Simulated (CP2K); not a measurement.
**SiCNF2 (SMILES N#C[Si](F)F): UBLYP-D3(BJ)/DZVP-MOLOPT-SR-GTH (core potential)**

Aim: the vertical doublet–quartet gap of SiCNF2 at UBLYP-D3(BJ)/DZVP-MOLOPT-SR-GTH (core potential), from 2 runs. 

Program for the calculation: CP2K 2026.2.

### Step 1. Starting point

SiCNF2 has 5 atoms, charge 0, and is taken as a doublet. As SMILES, `N#C[Si](F)F`. Geometry: relaxed at PBE0-D4/def2-TZVP.

Bond lengths: N1–C2 1.152 Å, C2–Si3 1.842 Å, Si3–F4 1.580 Å, Si3–F5 1.580 Å. Angles: N1–C2–Si3 172.4°, C2–Si3–F4 107.6°, C2–Si3–F5 107.6°, F4–Si3–F5 108.8°.

### Step 2. A single-point energy at UBLYP-D3(BJ)/DZVP-MOLOPT-SR-GTH (core potential)

The input, molecule.xyz:

```xyz
5

N      1.426100    -1.103800     1.364300
C      0.743000    -0.566400     0.607500
Si    -0.192800     0.214100    -0.773500
F     -1.655600    -0.382400    -0.757500
F     -0.270900     1.764900    -0.482300
```

The input, molecule.inp:

```
&GLOBAL
   PROJECT_NAME molecule
   RUN_TYPE ENERGY
   PRINT_LEVEL MEDIUM
&END GLOBAL

&FORCE_EVAL
   METHOD QUICKSTEP
   &DFT
      BASIS_SET_FILE_NAME BASIS_MOLOPT
      POTENTIAL_FILE_NAME GTH_POTENTIALS
      CHARGE 0
      MULTIPLICITY 2
      UKS T
      &QS
         METHOD GPW
         EPS_DEFAULT 1.0E-10
      &END QS
      &MGRID
         CUTOFF 400
         REL_CUTOFF 50
         NGRIDS 4
      &END MGRID
      &POISSON
         PERIODIC NONE
         POISSON_SOLVER MULTIPOLE
      &END POISSON
      &SCF
         SCF_GUESS ATOMIC
         EPS_SCF 1.0E-06
         MAX_SCF 30
         &OT ON
            MINIMIZER CG
            PRECONDITIONER FULL_ALL
         &END OT
         &OUTER_SCF
            EPS_SCF 1.0E-06
            MAX_SCF 5
         &END OUTER_SCF
      &END SCF
      &XC
         &XC_FUNCTIONAL BLYP
         &END XC_FUNCTIONAL
         &VDW_POTENTIAL
            POTENTIAL_TYPE PAIR_POTENTIAL
            &PAIR_POTENTIAL
               TYPE DFTD3(BJ)
               PARAMETER_FILE_NAME dftd3.dat
               REFERENCE_FUNCTIONAL BLYP
               R_CUTOFF 15
            &END PAIR_POTENTIAL
         &END VDW_POTENTIAL
      &END XC
      &PRINT
         &MOMENTS
            PERIODIC F
            REFERENCE COM
            MAX_MOMENT 1
         &END MOMENTS
         &MO_CUBES
            NLUMO 5
            NHOMO -1
            WRITE_CUBE F
         &END MO_CUBES
         &HIRSHFELD OFF
         &END HIRSHFELD
      &END PRINT
   &END DFT
   &SUBSYS
      &CELL
         ABC [angstrom] 10.1 9.9 9.1
         PERIODIC NONE
      &END CELL
      &TOPOLOGY
         COORD_FILE_NAME molecule.xyz
         COORD_FILE_FORMAT XYZ
         &CENTER_COORDINATES
         &END CENTER_COORDINATES
      &END TOPOLOGY
      &KIND N
         BASIS_SET DZVP-MOLOPT-SR-GTH-q5
         POTENTIAL GTH-BLYP-q5
      &END KIND
      &KIND C
         BASIS_SET DZVP-MOLOPT-SR-GTH-q4
         POTENTIAL GTH-BLYP-q4
      &END KIND
      &KIND Si
         BASIS_SET DZVP-MOLOPT-SR-GTH-q4
         POTENTIAL GTH-BLYP-q4
      &END KIND
      &KIND F
         BASIS_SET DZVP-MOLOPT-SR-GTH-q7
         POTENTIAL GTH-BLYP-q7
      &END KIND
   &END SUBSYS
&END FORCE_EVAL
```

Run with:

```sh
$ OMP_NUM_THREADS=1 cp2k.psmp -i molecule.inp > molecule.out 2>&1
```

Log:

```text
CP2K| version string:                                       CP2K version 2026.2
[...]
 GLOBAL| Method name                                                        CP2K
[...]
 GLOBAL| Run type                                                         ENERGY
[...]
 DFT| Spin unrestricted (spin-polarized) Kohn-Sham calculation               UKS
 DFT| Multiplicity                                                             2
[...]
 DFT| Charge                                                                   0
[...]
 FUNCTIONAL| BECKE88:
 FUNCTIONAL| LYP:
[...]
 QS| Method:                                                                 GPW
[...]
 QS| Density cutoff [a.u.]:                                                200.0
[...]
 QS| Relative density cutoff [a.u.]:                                        25.0
[...]
                             - Atoms:                                          5
[...]
                             - Spherical basis functions:                     65
[...]
 Number of electrons:                                                         14
[...]
     1 OT CG       0.15E+00    1.4     0.11581765       -65.7262926320 -6.57E+01
[...]
     2 OT CG       0.37E+00    1.6     0.00000076       -68.0243741312 -3.59E-10
  *** SCF run converged in     2 steps ***
[...]
  Overlap energy of the core charge distribution:               0.00000717160648
  Self energy of the core charge distribution:               -177.82055560035062
  Core Hamiltonian energy:                                     50.05489414407084
  Hartree energy:                                              74.44730384056433
  Exchange-correlation energy:                                -14.69805125762671
  Dispersion energy:                                           -0.00797242944327
  Total energy:                                               -68.02437413117894
[...]
                     Mulliken Population Analysis
 #  Atom  Element  Kind  Atomic population (alpha,beta) Net charge  Spin moment
       1     N        1         2.711411     2.666670    -0.378080     0.044741
       2     C        2         1.892044     1.838208     0.269748     0.053836
       3     Si       3         2.085427     1.259903     0.654671     0.825524
       4     F        4         3.655456     3.617556    -0.273012     0.037900
       5     F        4         3.655663     3.617663    -0.273326     0.037999
 # Total charge and spin       14.000000    13.000000     0.000000     1.000000
[...]
  Dipole moment [Debye]
    X= -0.4968356E+00 Y=  0.6062252E+00 Z= -0.2204536E+01  Total=      2.3397293
[...]
 HOMO - LUMO gap [eV] :    4.606835
 ENERGY| Total FORCE_EVAL ( QS ) energy [hartree]            -68.024374131178945
[...]
```

Wall time 74 s (1 thread of Arm Neoverse V2, shared host); peak memory 0.99 GiB.

### Step 3. The quartet, same level

molecule.xyz is that of step 2.

The input, molecule.inp:

```
&GLOBAL
 PROJECT_NAME molecule
 RUN_TYPE ENERGY
 PRINT_LEVEL MEDIUM
&END GLOBAL

&FORCE_EVAL
 METHOD Quickstep
 &DFT
  BASIS_SET_FILE_NAME BASIS_MOLOPT
  POTENTIAL_FILE_NAME GTH_POTENTIALS
  CHARGE 0
  MULTIPLICITY 4
  UKS T
  &QS
   METHOD GPW
   EPS_DEFAULT 1.0E-10
  &END QS
  &MGRID
   CUTOFF 400
   REL_CUTOFF 50
   NGRIDS 4
  &END MGRID
  ! cluster boundary conditions
  &POISSON
   PERIODIC NONE
   POISSON_SOLVER MULTIPOLE
  &END POISSON
  &SCF
   SCF_GUESS ATOMIC
   EPS_SCF 1.0E-06
   MAX_SCF 50
   &OT ON
    MINIMIZER CG
    PRECONDITIONER FULL_ALL
   &END OT
   &OUTER_SCF
    EPS_SCF 1.0E-06
    MAX_SCF 8
   &END OUTER_SCF
  &END SCF
  ! functional
  &XC
   &XC_FUNCTIONAL BLYP
   &END XC_FUNCTIONAL
   &VDW_POTENTIAL
    POTENTIAL_TYPE PAIR_POTENTIAL
    &PAIR_POTENTIAL
     TYPE DFTD3(BJ)
     PARAMETER_FILE_NAME dftd3.dat
     REFERENCE_FUNCTIONAL BLYP
     R_CUTOFF 15
    &END PAIR_POTENTIAL
   &END VDW_POTENTIAL
  &END XC
  &PRINT
   &MOMENTS
    PERIODIC F
    REFERENCE COM
    MAX_MOMENT 1
   &END MOMENTS
   &MO_CUBES
    NLUMO 5
    NHOMO -1
    WRITE_CUBE F
   &END MO_CUBES
   &HIRSHFELD OFF
   &END HIRSHFELD
  &END PRINT
 &END DFT
 ! atoms, cell and kinds
 &SUBSYS
  &CELL
   ABC [angstrom] 10.1 9.9 9.1
   PERIODIC NONE
  &END CELL
  &TOPOLOGY
   COORD_FILE_NAME molecule.xyz
   COORD_FILE_FORMAT XYZ
   &CENTER_COORDINATES
   &END CENTER_COORDINATES
  &END TOPOLOGY
  &KIND N
   BASIS_SET DZVP-MOLOPT-SR-GTH-q5
   POTENTIAL GTH-BLYP-q5
  &END KIND
  &KIND C
   BASIS_SET DZVP-MOLOPT-SR-GTH-q4
   POTENTIAL GTH-BLYP-q4
  &END KIND
  &KIND Si
   BASIS_SET DZVP-MOLOPT-SR-GTH-q4
   POTENTIAL GTH-BLYP-q4
  &END KIND
  &KIND F
   BASIS_SET DZVP-MOLOPT-SR-GTH-q7
   POTENTIAL GTH-BLYP-q7
  &END KIND
 &END SUBSYS
&END FORCE_EVAL
```

Run with:

```sh
$ OMP_NUM_THREADS=1 cp2k.psmp -i molecule.inp > molecule.out 2>&1
```

Log:

```text
CP2K| version string:                                       CP2K version 2026.2
[...]
 GLOBAL| Method name                                                        CP2K
[...]
 GLOBAL| Run type                                                         ENERGY
[...]
 DFT| Spin unrestricted (spin-polarized) Kohn-Sham calculation               UKS
 DFT| Multiplicity                                                             4
[...]
 DFT| Charge                                                                   0
[...]
 FUNCTIONAL| BECKE88:
 FUNCTIONAL| LYP:
[...]
 QS| Method:                                                                 GPW
[...]
 QS| Density cutoff [a.u.]:                                                200.0
[...]
 QS| Relative density cutoff [a.u.]:                                        25.0
[...]
                             - Atoms:                                          5
[...]
                             - Spherical basis functions:                     65
[...]
 Number of electrons:                                                         15
[...]
     1 OT CG       0.15E+00    1.4     0.10997514       -65.6454349810 -6.56E+01
[...]
     5 OT CG       0.40E+00    1.5     0.00000071       -67.8106128389 -1.01E-09
  *** SCF run converged in     5 steps ***
[...]
  Overlap energy of the core charge distribution:               0.00000717160648
  Self energy of the core charge distribution:               -177.82055560035062
  Core Hamiltonian energy:                                     50.40942464723665
  Hartree energy:                                              74.35965586120173
  Exchange-correlation energy:                                -14.75117248916069
  Dispersion energy:                                           -0.00797242944327
  Total energy:                                               -67.81061283890972
[...]
                     Mulliken Population Analysis
 #  Atom  Element  Kind  Atomic population (alpha,beta) Net charge  Spin moment
       1     N        1         3.098384     2.183406    -0.281790     0.914979
       2     C        2         2.334509     1.388971     0.276520     0.945538
       3     Si       3         2.255571     1.209289     0.535141     1.046282
       4     F        4         3.655620     3.609047    -0.264668     0.046573
       5     F        4         3.655915     3.609288    -0.265203     0.046628
 # Total charge and spin       15.000000    12.000000     0.000000     3.000000
[...]
  Dipole moment [Debye]
    X=  0.1234779E+00 Y=  0.6809936E-01 Z= -0.1171495E+01  Total=      1.1799514
[...]
 HOMO - LUMO gap [eV] :    1.109765
 ENERGY| Total FORCE_EVAL ( QS ) energy [hartree]            -67.810612838909719
[...]
```

It took 2.1 min on 1 thread of Arm Neoverse V2, shared host; peak memory 0.99 GiB.

### Step 4. Summary of results

At UBLYP-D3(BJ)/DZVP-MOLOPT-SR-GTH (core potential):

```
                                        quantity          value
                           doublet: total energy   -68.02437 Eh
                          doublet: dipole moment         2.34 D
     doublet: HOMO energy (highest over α and β)       -6.53 eV
      doublet: LUMO energy (lowest over α and β)       -4.34 eV
                      doublet: dispersion energy  -20.93 kJ/mol
                                   doublet: ⟨S²⟩          0.752
                           quartet: total energy   -67.81061 Eh
                          quartet: dipole moment         1.18 D
     quartet: HOMO energy (highest over α and β)       -3.51 eV
                      quartet: dispersion energy  -20.93 kJ/mol
                                   quartet: ⟨S²⟩          3.756
vertical energy of the quartet above the doublet       5.817 eV
```

**Reading.** At this shape the quartet lies 5.82 eV (561 kJ/mol) above the doublet.
